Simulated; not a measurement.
**H3NO2Si + NH3: a complex and its separated parts**

The complex below is one end of an elementary step. How strongly is it bound against its free parts?

Method: PBE0-D4/def2-TZVP structures, single points in def2-TZVPP, no counterpoise correction; program: unnamed code, Gaussian basis.

Levels: SPW92, PBE-D4, BLYP-D4, r2SCAN-D4, B97M-V, PBE0-D4, B3LYP-D4, r2SCAN0-D4, BHLYP-D4, CAM-B3LYP-D4, wB97X-V, wB97M-V, B2PLYP, PBE-QIDH, RPA on PBE, Hartree-Fock, MP2, CCSD, CCSD(T).

Correlated methods freeze the cores. B3LYP uses VWN-RPA correlation. B2PLYP carries no dispersion term here.

56 further runs of the same task are left out: 56 set aside as unsound or not needed. Runs told in other sessions of the task aren't counted.

### Step 1. Starting geometry

The complex: 11 atoms, charge 0, spin multiplicity 1.

Atoms are counted from 1 here; the program's logs count them from 0.

Bond lengths: Si1–N2 1.924 Å, Si1–N3 1.599 Å, Si1–O5 1.662 Å, Si1–O6 1.651 Å, N2–H4 1.019 Å, N2–H7 1.014 Å, N2–H8 1.015 Å, N3–H9 1.005 Å, O5–H10 0.959 Å, O6–H11 0.959 Å. Angles: N2–Si1–N3 95.9°, N2–Si1–O5 99.4°, N2–Si1–O6 98.6°, N3–Si1–O5 124.4°, N3–Si1–O6 127.6°, O5–Si1–O6 102.4°, Si1–N2–H4 100.7°, Si1–N2–H7 115.1°, Si1–N2–H8 111.0°, H4–N2–H7 111.1°, H4–N2–H8 109.2°, H7–N2–H8 109.4°, Si1–N3–H9 126.6°, Si1–O5–H10 111.8°, Si1–O6–H11 114.3°.

As a file:

```mol
H6N2O2Si
  3D, bonds by distance, orders not assigned

 11 10  0  0  0  0  0  0  0  0999 V2000
   -0.4932   -0.1881    0.0663 Si  0  0
    1.3183    0.4536    0.1655 N   0  0
   -0.1819   -1.6470    0.6429 N   0  0
    1.8177   -0.4177    0.3398 H   0  0
   -0.8115    0.1424   -1.5310 O   0  0
   -1.2403    1.0630    0.8420 O   0  0
    1.6608    0.9088   -0.6739 H   0  0
    1.4409    1.0735    0.9594 H   0  0
   -0.8552   -2.3188    0.9686 H   0  0
   -0.8387   -0.6563   -2.0620 H   0  0
   -1.8167    1.5867    0.2824 H   0  0
  1  2  8  0
  1  3  8  0
  1  5  8  0
  1  6  8  0
  2  4  8  0
  2  7  8  0
  2  8  8  0
  3  9  8  0
  5 10  8  0
  6 11  8  0
M  END
```

Its parts: H3NO2Si holds atoms 1, 3, 5, 6, 9, 10, 11; NH3 holds atoms 2, 4, 7, 8. Each part counts its atoms afresh in its own runs.

### Step 2. Relaxing H3NO2Si alone

Input file relax-a/in.yaml:

```yaml
crystal:
  periodic: [false, false, false]
  atoms:
    - {symbol: Si, position_ang: [-0.493232, -0.188106, 0.066322]}
    - {symbol: N, position_ang: [-0.181880, -1.647037, 0.642904]}
    - {symbol: O, position_ang: [-0.811470, 0.142397, -1.531037]}
    - {symbol: O, position_ang: [-1.240280, 1.062968, 0.841956]}
    - {symbol: H, position_ang: [-0.855174, -2.318823, 0.968561]}
    - {symbol: H, position_ang: [-0.838743, -0.656289, -2.061978]}
    - {symbol: H, position_ang: [-1.816702, 1.586701, 0.282413]}
basis:
  gaussian: {orbitals: def2-TZVP}
hamiltonian: {xc: pbe0, dispersion: d4}
relax: {f_tol: 0.005, max_steps: 200}
```

The run is started by

```
$ dft run in.yaml --threads 8 --pin off --events-out ev --progress --plain --max-ram 19148MiB
```

After this run come: Relaxing NH3 alone; SPW92/def2-TZVPP; PBE-D4/def2-TZVPP; BLYP-D4/def2-TZVPP; r2SCAN-D4/def2-TZVPP; B97M-V/def2-TZVPP; PBE0-D4/def2-TZVPP; B3LYP-D4/def2-TZVPP; r2SCAN0-D4/def2-TZVPP; BHLYP-D4/def2-TZVPP; CAM-B3LYP-D4/def2-TZVPP; wB97X-V/def2-TZVPP; wB97M-V/def2-TZVPP; B2PLYP/def2-TZVPP; PBE-QIDH/def2-TZVPP; RPA on PBE/def2-TZVPP; CCSD(T)/def2-TZVPP; Vibrations of H3NO2Si; Vibrations of NH3.

**Question.** What will these runs give? Wanted: complex less parts, CCSD(T)/def2-TZVPP; with zero-point energy; largest T1 diagnostic.

The runs gave:

```
                              quantity          value
complex less parts, CCSD(T)/def2-TZVPP  -109.2 kJ/mol
                with zero-point energy   -95.4 kJ/mol
                 largest T1 diagnostic          0.014
```

In words: At CCSD(T) the complex lies 109.2 kJ/mol below its parts. PBE-D4 is the best functional here (0.0 kJ/mol from CCSD(T)); SPW92 is the worst (-34.2 kJ/mol). Mean unsigned error by rung: LDA 34.2, GGA 6.5, meta-GGA 3.9, hybrid 8.3, range-separated hybrid 5.9, double hybrid 9.7 kJ/mol. The double hybrids carry no dispersion term here, unlike the levels marked D4 or V. PBE-D4 gives a relative energy 0.0 kJ/mol too low, inside chemical accuracy (1 kcal/mol, 4.2 kJ/mol). No counterpoise was applied, and triple zeta lacks some correlation, so the CCSD(T) reference has a basis error of its own, and close matches with it are partly luck.

Cost: 122 of the runs behind this (inputs of 4 to 11 atoms) took 0.1 s to 2 min of wall time each (median 2.1 s), on 8 threads of Arm Neoverse V1. Among them: PBE-D4/def2-TZVPP (5 runs, 4 to 11 atoms), 0.25 to 1.9 s each; B3LYP-D4/def2-TZVPP (5 runs, 4 to 11 atoms), 0.2 to 2.6 s each; r2SCAN-D4/def2-TZVPP (5 runs, 4 to 11 atoms), 0.5 to 3.1 s each; B97M-V/def2-TZVPP (5 runs, 4 to 11 atoms), 0.51 to 6 s each; PBE0-D4/def2-TZVP relaxation (2 runs, 4 to 7 atoms), 0.91 to 11 s each; CCSD(T)/def2-TZVPP (5 runs, 4 to 11 atoms), 0.35 s to 2 min each. The times give a sense of scale, and aren't a controlled comparison. The hosts were shared, so the times are rough. The program was a development build.
